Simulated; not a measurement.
# RbTi2: a trial structure relaxed, part 2 of 2

Aim: relax RbTi2 from this start, AlB2 type (P6/mmm, No. 191), and see where it ends.

DFT PBE, scalar-relativistic, plane waves, PAW.

## Step 4: Relaxing cell and atoms

input.yaml

```yaml
crystal:
  lattice:
    - [4.5013729162, 0.0, 0.0]
    - [-2.2506864581, 3.8983032973, 0.0]
    - [0.0, 0.0, 6.2893145353]
  atoms:
    - { symbol: Rb, position: [0.0, 0.0, 0.0] }
    - { symbol: Ti, position: [0.3333333333, 0.6666666667, 0.5] }
    - { symbol: Ti, position: [0.6666666667, 0.3333333333, 0.5] }
basis:
  ecutwfc: 420
kpoints:
  mp_grid: { grid: [12, 12, 8] }
hamiltonian:
  xc: pbe
scf:
  occupations: { method: gaussian, width: 0.1 }
output:
  forces: true
  stress: true
  eigenvalues: true
relax:
  adjacent_minimum: "off"
  f_tol: 0.01
  max_steps: 80
  cell: { stress_tol: 0.05 }
```

Run with:

```sh
$ dft run input.yaml --threads 1 --pin off --max-ram 2560MiB --backend cpu --events-out ev --progress --plain --runs-dir out
```

Log (excerpt; [...] marks lines left out):

```text
Warning: RAYON_NUM_THREADS=1 ignored (pool sized by the plan → 1); use --threads N
[...]
Pseudopotentials: kind: paw
Pseudopotential: Rb, paw, valence charge 9, recommended cutoff 420 eV (normal), Rb.paw
Pseudopotential: Ti, paw, valence charge 12, recommended cutoff 420 eV (normal), Ti.paw
Functional definition: PBE
[...]
Crystal: 3 atoms, lattice volume = 110.363 Å³
Basis set: ecut = 420 eV, 2151 PW (Γ), exchange–correlation on 64×64×90 points (8 copies of the dense FFT grid, shifted against one another)
Bands: 21, of which v1, the nominal top of the filled ones, is band 17 counted from 1 (16 counted from 0)
Symmetry: 24 space group operations
Space group: P6/mmm (ITA 191), of the structure as read, at distance tolerance 4.8e-5 Å
k-points: 95 of 1152
[...]
SCF iter   1: F=—  HF=-8261.490346 eV  |F-HF|=—  |Δ(HF+E_count)|=         —  Δρ=8.62e-3  dr2=6.89e-2  ethr=1.77e-3  ⟨swp⟩=5.2  Hψ=9117  notcnv=0
[...]
--- Stress (GPa, compression-positive) ---
        0.016463      -0.000000      -0.000000
       -0.000000       0.016463       0.000000
       -0.000000       0.000000      -0.012325
  P = ⅓ Tr σ = 0.0069 GPa (0.069 kbar)
--- Band table (eV; the first three rows and the last of 95) ---
[... band rows left out ...]
[...]
--- Relaxed structure (3 steps of the walk, 3 accepted, 1 SCFs on fresh bases) ---
  F+E_penalty+E_count = -8261.48007474 eV   max|allowed force component| = 3.701e-17 eV/Å   (the final SCF, on the basis selected at the relaxed cell)
  cell:  # Å, volume = 109.8893 Å³
    - [4.49789035794155, 0.0, -2.4098105679330196e-34]
    - [-2.248945178970775, 3.895287313414464, -2.5425042378100093e-19]
    - [-3.36698534301532e-34, -4.101940675042099e-19, 6.272012164609545]
  atoms:
    - { symbol: Rb, position: [-2.9124434902201464e-35, -1.7840446191507887e-35, 1.448908652612274e-70] }
    - { symbol: Ti, position: [0.33333333333333337, 0.6666666666666667, 0.49999999999999994] }
    - { symbol: Ti, position: [0.6666666666666665, 0.33333333333333337, 0.49999999999999994] }
```

It took 53 s on 1 thread of Arm Neoverse V2, shared host; peak memory 0.49 GiB.

Step by step:

```
step  energy from step 1 (eV/cell)  largest force component (eV/Å)  pressure (GPa)  volume (Å³)
   1                        0.0000                          0.0000           -0.05       110.36
   2                        0.0000                          0.0000           -0.03       110.22
   3                       -0.0001                          0.0000            0.01       109.89
   4                       -0.0001                          0.0000            0.01       109.89
```

Step 1 is the start. Step 4 repeats the geometry before it on a plane-wave basis chosen anew for that cell, so its energy need not be comparable with the rows above.

|  | before | after | change |
| --- | --- | --- | --- |
| a (Å) | 4.501 | 4.498 | -0.1 % |
| b (Å) | 4.501 | 4.498 | -0.1 % |
| c (Å) | 6.289 | 6.272 | -0.3 % |
| volume (Å³/atom) | 36.79 | 36.63 | -0.4 % |
| shortest distance (Å) | 2.599 | 2.597 | -0.1 % |
| space group (0.01 Å) | P6/mmm | P6/mmm | same |

The run keeps the 24 symmetry operations of the start, so it could not have lowered the symmetry.

## Step 5: Results

This closing draws on all 2 parts. Changes of volume or cell count from the first structure of part 1.

Formation energies count from the elements, computed with the same settings in runs not shown here.

| quantity | value |
| --- | --- |
| cell | a = 4.498 Å, b = 4.498 Å, c = 6.272 Å, α = 90.00°, β = 90.00°, γ = 120.00° |
| space group | P6/mmm (No. 191) |
| volume | 36.63 Å³/atom |
| gap on the mesh | none (metal) |
| formation energy from the elements | +1.747 eV/atom |

In words: The space group stayed P6/mmm, and from the first guess the volume went from 21.91 to 36.63 Å³/atom. The formation energy of +1.75 eV/atom is positive, so the elements lie lower than this structure; another structure of the compound can lie lower.
